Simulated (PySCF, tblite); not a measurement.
**C₆H₈B radical: geometry, infrared bands and EPR parameters**

Aim: predict the infrared bands and EPR parameters of C₆H₈B radical (`[CH2]C1=CC(=C)CB1`).

Programs: tblite 0.8.0 and PySCF 2.14.0, with density-fitted response routines of our own. Each step states its level of theory. These are calculated values for one molecule in the gas phase, unless marked as measured. Atoms count from 0, in the outputs and in this text.

**1. The starting structure**

15 atoms, charge 0, multiplicity 2; geometry from: force field or distance geometry start.

Bonds of the start (Å): C0–C1 1.51, C1–C2 1.33, C2–C3 1.47, C3–C4 1.34, C3–C5 1.49, C5–B6 1.60, B6–C1 1.56, C0–H7 1.08, C0–H8 1.10, C2–H9 1.08, C4–H10 1.10, C4–H11 1.09, C5–H12 1.11, C5–H13 1.10, B6–H14 1.19.

**2. Optimising the geometry with GFN2-xTB**

The job: settings as JSON, then the geometry in Å.

```
{"job": {"kind": "relax", "xc": "GFN2-xTB", "basis": "xTB"}, "charge": 0, "multiplicity": 2}
C      2.692800    -0.079500    -0.271900
C      1.203800     0.067500    -0.056800
C      0.292100    -0.596800    -0.758800
C     -1.052100    -0.217600    -0.290000
C     -2.182000    -0.906900    -0.472400
C     -0.997400     1.051900     0.484500
B      0.508600     0.965500     1.013800
H      2.935600    -0.919600    -0.902300
H      3.252100    -0.016300     0.669800
H      0.506100    -1.286200    -1.563300
H     -3.105700    -0.488100    -0.048900
H     -2.197300    -1.838500    -1.043400
H     -1.041600     1.937100    -0.180500
H     -1.733400     1.090900     1.303100
H      0.914100     1.244700     2.095300
```

Started as:

```bash
$ OMP_NUM_THREADS=1 python probes_run.py task.json out
```

This one command runs all jobs of the session in turn.

What it wrote:

```text
step      E/eV     max force
  0    -490.11146    5.427
  1    -490.59423    2.169
  2    -490.73770    1.608
  3    -490.88739    0.748
  4    -490.94655    0.458
  5    -490.96939    0.453
  6    -490.98461    0.444
  7    -490.99665    0.270
  8    -491.00543    0.279
  9    -491.01353    0.279
 10    -491.02195    0.242
 11    -491.03009    0.239
 12    -491.03724    0.200
 13    -491.04258    0.180
 14    -491.04670    0.149
 15    -491.05157    0.227
 16    -491.05858    0.276
 17    -491.06717    0.252
 18    -491.07481    0.197
 19    -491.08046    0.197
 20    -491.08563    0.177
 21    -491.09087    0.174
 22    -491.09625    0.230
 23    -491.10065    0.176
 24    -491.10389    0.198
 25    -491.10669    0.194
 26    -491.11062    0.179
 27    -491.11604    0.207
 28    -491.12213    0.280
 29    -491.12773    0.240
 30    -491.13255    0.163
 31    -491.13624    0.163
 32    -491.14002    0.176
 33    -491.14368    0.137
 34    -491.14657    0.134
 35    -491.14887    0.132
 36    -491.15131    0.140
 37    -491.15355    0.142
 38    -491.15514    0.099
 39    -491.15617    0.085
 40    -491.15705    0.095
 41    -491.15781    0.074
 42    -491.15839    0.063
 43    -491.15872    0.052
 44    -491.15900    0.037
 45    -491.15935    0.052
 46    -491.15974    0.049
 47    -491.16010    0.045
 48    -491.16045    0.044
 49    -491.16083    0.054
 50    -491.16122    0.053
 51    -491.16160    0.053
 52    -491.16195    0.054
 53    -491.16229    0.041
 54    -491.16263    0.048
 55    -491.16295    0.042
 56    -491.16325    0.045
 57    -491.16359    0.051
 58    -491.16398    0.048
 59    -491.16436    0.047
 60    -491.16465    0.042
 61    -491.16487    0.032
 62    -491.16504    0.033
 63    -491.16522    0.033
 64    -491.16536    0.031
 65    -491.16548    0.029
 66    -491.16560    0.030
 67    -491.16573    0.029
 68    -491.16585    0.027
 69    -491.16593    0.019
 70    -491.16598    0.016
 71    -491.16602    0.014
 72    -491.16606    0.014
 73    -491.16608    0.009
```

Along the way: (not every step is listed)

| step | energy from step 0 (eV) | largest force (eV/Å) |
| --- | --- | --- |
| 0 | 0.0000 | 5.4266 |
| 1 | -0.4828 | 2.1689 |
| 2 | -0.6262 | 1.6080 |
| 3 | -0.7759 | 0.7478 |
| 4 | -0.8351 | 0.4579 |
| 5 | -0.8579 | 0.4531 |
| 6 | -0.8731 | 0.4440 |
| 7 | -0.8852 | 0.2704 |
| 8 | -0.8940 | 0.2787 |
| 14 | -0.9352 | 0.1486 |
| 20 | -0.9742 | 0.1767 |
| 26 | -0.9992 | 0.1788 |
| 32 | -1.0286 | 0.1759 |
| 38 | -1.0437 | 0.0986 |
| 44 | -1.0475 | 0.0370 |
| 50 | -1.0498 | 0.0528 |
| 56 | -1.0518 | 0.0446 |
| 62 | -1.0536 | 0.0330 |
| 68 | -1.0544 | 0.0268 |
| 69 | -1.0545 | 0.0186 |
| 70 | -1.0545 | 0.0156 |
| 71 | -1.0546 | 0.0145 |
| 72 | -1.0546 | 0.0136 |
| 73 | -1.0546 | 0.0086 |

Close pairs (by a distance rule), those that changed most:

| bond | before (Å) | after (Å) | change (Å) |
| --- | --- | --- | --- |
| C0–C1 | 1.512 | 1.364 | -0.148 |
| C1–C2 | 1.329 | 1.419 | +0.090 |
| C2–C3 | 1.473 | 1.409 | -0.064 |
| C3–C5 | 1.488 | 1.514 | +0.026 |
| C4–H10 | 1.099 | 1.076 | -0.023 |
| B6–H14 | 1.188 | 1.167 | -0.022 |
| C0–H8 | 1.097 | 1.076 | -0.021 |
| C5–B6 | 1.599 | 1.578 | -0.021 |

The end geometry stands in the next job.

**3. Vibrational analysis with GFN2-xTB**

The job: settings as JSON, then the geometry in Å.

```
{"job": {"kind": "ir", "xc": "GFN2-xTB", "basis": "xTB"}, "charge": 0, "multiplicity": 2}
C      2.603838    -0.282335    -0.111076
C      1.277484    -0.009652     0.051917
C      0.238548    -0.725523    -0.597370
C     -1.049554    -0.257809    -0.269731
C     -2.213992    -0.756011    -0.744340
C     -0.950968     0.898690     0.701818
B      0.599105     1.080699     0.933510
H      2.951045    -1.076329    -0.754228
H      3.356140     0.291703     0.401023
H      0.406851    -1.547420    -1.275818
H     -3.165208    -0.347828    -0.448914
H     -2.232647    -1.581257    -1.435578
H     -1.438030     1.783706     0.284174
H     -1.504106     0.673176     1.617277
H      1.117080     1.864180     1.625425
```

What it wrote:

```text
mode    cm-1     km/mol
  1     113.8      2.67
  2     143.0      1.17
  3     275.9      0.13
  4     386.9      0.68
  5     394.4      0.19
  6     418.0      4.55
  7     539.0      0.00
  8     570.1      2.08
  9     577.6      3.36
 10     596.7      1.81
 11     602.1      5.49
 12     793.4     68.52
 13     794.6     59.64
 14     819.6      9.64
 15     824.2     68.68
 16     831.6      1.37
 17     866.8      9.49
 18     925.8      2.16
 19     948.6      0.06
 20     993.9      0.21
 21    1069.3      4.52
 22    1089.7     70.31
 23    1204.5     10.68
 24    1212.0     15.10
 25    1297.8     17.12
 26    1339.4     17.86
 27    1395.9      4.44
 28    1403.0      1.28
 29    1427.3     15.70
 30    1497.3     20.69
 31    1580.2      1.21
 32    2676.0    156.08
 33    2947.2     28.03
 34    2975.8     28.92
 35    3077.9     14.54
 36    3086.1     51.14
 37    3102.9     16.06
 38    3127.5     23.43
 39    3132.2     44.93
```

The strongest bands and the atoms that carry them (share of the mass-weighted mode):

| cm⁻¹ | km/mol | atoms |
| --- | --- | --- |
| 793 | 68.5 | H9 36 %, C2 22 %, B6 10 % |
| 795 | 59.6 | B6 20 %, H9 18 %, C5 14 %, H14 12 % |
| 824 | 68.7 | H7 35 %, H8 28 %, C0 22 % |
| 1090 | 70.3 | B6 50 %, H14 20 %, C5 13 % |
| 2676 | 156.1 | H14 91 % |
| 2976 | 28.9 | H13 48 %, H12 47 % |
| 3086 | 51.1 | H9 86 % |
| 3132 | 44.9 | H10 53 %, H11 37 % |

**4. g tensor and hyperfine couplings: B3LYP/pcH-1**

Same as in step 3 but for these lines:

```diff
@@ -1,2 +1,2 @@
-{"job": {"kind": "ir", "xc": "GFN2-xTB", "basis": "xTB"}, "charge": 0, "multiplicity": 2}
+{"job": {"kind": "epr", "basis": "pcH-1"}, "charge": 0, "multiplicity": 2}
 C      2.603838    -0.282335    -0.111076
```

Level: UKS B3LYP, pcH-1 on B C H, non-relativistic, mean-field spin-orbit, GIAO.

What it wrote:

```text
UKS, coarse grid
  cycle   1  E = -258.19865522  |g| = 3.19e-01
  cycle   2  E = -258.18961787  |g| = 3.53e-01
  cycle   3  E = -258.25623939  |g| = 6.28e-02
  cycle   4  E = -258.25764372  |g| = 4.10e-02
  cycle   5  E = -258.25859958  |g| = 1.09e-02
  cycle   6  E = -258.25870407  |g| = 5.42e-03
  cycle   7  E = -258.25874987  |g| = 2.38e-03
  cycle   8  E = -258.25875701  |g| = 9.28e-04
UKS, final grid
  cycle   1  E = -258.25876211  |g| = 1.28e-03
  cycle   2  E = -258.25876030  |g| = 2.18e-03
  cycle   3  E = -258.25876314  |g| = 2.40e-04
  cycle   4  E = -258.25876317  |g| = 5.94e-05
  cycle   5  E = -258.25876318  |g| = 4.70e-05
  cycle   6  E = -258.25876318  |g| = 8.90e-06
E = -258.25876318 Eh   <S^2> = 0.7976 (exact 0.7500)
g shifts (ppm)      1          2          3
  rmc          -141       -141       -141
  gc              1         31         35
  oz_so           4        578        649
  total        -135        468        543
hyperfine (MHz)  atom isotope    a_iso     a_fc   dipolar eigenvalues
    0   13C      45.08      45.08    -42.98    -41.27     84.25
    1   13C     -34.40     -34.40    -22.64      8.98     13.66
    2   13C      45.68      45.68    -39.69    -38.00     77.70
    3   13C     -37.37     -37.37    -24.58     10.03     14.55
    4   13C      37.90      37.90    -36.24    -34.74     70.97
    5   13C       3.73       3.73     -0.82     -0.07      0.89
    6   11B       1.38       1.38     -3.87      1.57      2.30
    7    1H     -33.26     -33.26    -17.86     -1.33     19.19
    8    1H     -34.83     -34.83    -20.98     -0.31     21.29
    9    1H     -29.88     -29.88    -14.62     -2.20     16.82
   10    1H     -29.47     -29.47    -17.62     -0.19     17.81
   11    1H     -27.92     -27.92    -14.82     -1.16     15.98
   12    1H      -9.75      -9.75     -1.35     -0.47      1.83
   13    1H      -9.77      -9.77     -1.35     -0.47      1.82
   14    1H       1.61       1.61     -1.28     -0.43      1.71
```

Wall time 53 s (1 thread of Arm Neoverse V2, shared host); peak memory 1 GiB.

Principal g values 2.00218, 2.00279, 2.00286; g(iso) = 2.00261, against 2.00232 for a free electron.

Hyperfine couplings; where a row names several nuclei, a(iso) is their mean (it holds for fast rotation or exchange) and the dipolar term the largest among them:

| nuclei | isotope | a(iso) (MHz) | a(iso) (G, at g = 2.0023) | largest dipolar term (MHz) |
| --- | --- | --- | --- | --- |
| C2 | 13C | 45.7 | 16.3 | 77.7 |
| C0 | 13C | 45.1 | 16.1 | 84.2 |
| C4 | 13C | 37.9 | 13.5 | 71.0 |
| C3 | 13C | -37.4 | -13.3 | -24.6 |
| C1 | 13C | -34.4 | -12.3 | -22.6 |
| H7, H8 | 1H | -34.0 | -12.1 | 21.3 |
| H9 | 1H | -29.9 | -10.7 | 16.8 |
| H10 | 1H | -29.5 | -10.5 | 17.8 |
| H11 | 1H | -27.9 | -10.0 | 16.0 |
| H12, H13 | 1H | -9.8 | -3.5 | 1.8 |
| C5 | 13C | 3.7 | 1.3 | 0.9 |
| H14 | 1H | 1.6 | 0.6 | 1.7 |
| B6 | 11B | 1.4 | 0.5 | -3.9 |

Mulliken spin populations:

C0 0.57; C1 -0.22; C2 0.51; C3 -0.22; C4 0.48; C5 0.01; B6 -0.03; H7 -0.02; H8 -0.03; H9 -0.02; H10 -0.02; H11 -0.02; H12 0.00; H13 0.00; H14 0.00

In first order the couplings over 0.8 MHz of 1H, 11B give 576 distinct lines over 64.5 G, if the averaged nuclei exchange fast; the same motion can average rows kept apart here too.

Orbitals, density, ELF and potential are computed afterwards from the orbital file.

ELF in a plane through or near 13 of the atoms.

Ten even steps from ' ' (0.00) to '@' (1.00):
```
                                                        
                                                        
                  ::====..                              
                **@@@@@@##..                            
              --@@@@@@@@@@::                            
              ..@@@@@@@@@@==--::----..                  
                ==@@@@@@==++##==**++::                  
        ::==::    ::++..@@==##**::++::                  
      --@@@@@@##  ::##@@##==****%%++    --%%%%==        
      ++@@@@@@@@==++++++##..--%%##++::==@@@@@@%%..      
      ::%%@@@@**::%%--==##**##--##%%****@@@@@@@@::      
        ::==**--++******%%::**%%==%%..==%%@@@@++        
          --%%@@@@++..::**::++==..==**####--..          
          ##@@@@@@##  ::@@@@@@--  ++@@@@@@##            
          **@@@@@@==  --@@@@@@==  ++@@@@@@%%..          
            --++--    ..@@@@@@..  ..%%@@%%==            
                        --**--      ..::..              
                                                        
                                                        
                                                        
```
The map spans 12.0 Å across and 9.9 Å up, centred on the molecule. Atoms in the plane (x, y in Å): C0 (-2.6, -0.6), C1 (-1.3, -0.1), C2 (-0.1, -1.0), C3 (1.1, -0.3), C4 (2.3, -0.8), C5 (0.8, 1.2), B6 (-0.8, 1.4), H7 (-2.8, -1.6), H8 (-3.4, 0.1), H9 (-0.2, -2.0), H10 (3.2, -0.2), H11 (2.5, -1.9), H14 (-1.4, 2.3).

On the surface of density 0.002 e/bohr³ the electrostatic potential runs from -0.55 V near C4 to 0.87 V near B6.

The spin density lies nearest to C0, C2, C4 about 22 % each; C1, C3 about 7 % each (beta excess).

**5. Results**

| quantity | value |
| --- | --- |
| strongest single infrared mode (GFN2-xTB) | 2676 cm⁻¹, 156 km/mol |
| zero-point energy (GFN2-xTB) | 73.0 kcal/mol |
| g(iso) (B3LYP) | 2.00261 |
| ⟨S²⟩ | 0.798 (exact 0.75) |
| largest a(iso) (averaged by class) | 13C on C2, 45.7 MHz |
| potential on the surface of density 0.002 e/bohr³, 1st and 99th percentile | -0.55 V and 0.87 V |

**Reading.** The optimisation took 73 steps and gained 1.055 eV; among the close pairs (by a distance rule), C0–C1 changed most, from 1.512 to 1.364 Å. No mode is imaginary among the 39: a minimum at this level. The strongest single mode, at 2676 cm⁻¹, moves mainly H14. GFN2-xTB is a fitted tight-binding method: band positions and strengths are rough. Its intensities can rank the bands wrongly. The largest spin populations lie on C0 (0.57 e), C2 (0.51 e), C4 (0.48 e). The isotropic g lies 0.3 ppt above the free-electron value. The conformer search found further structures of the same energy, which may be mirror or relabelled copies of this one.
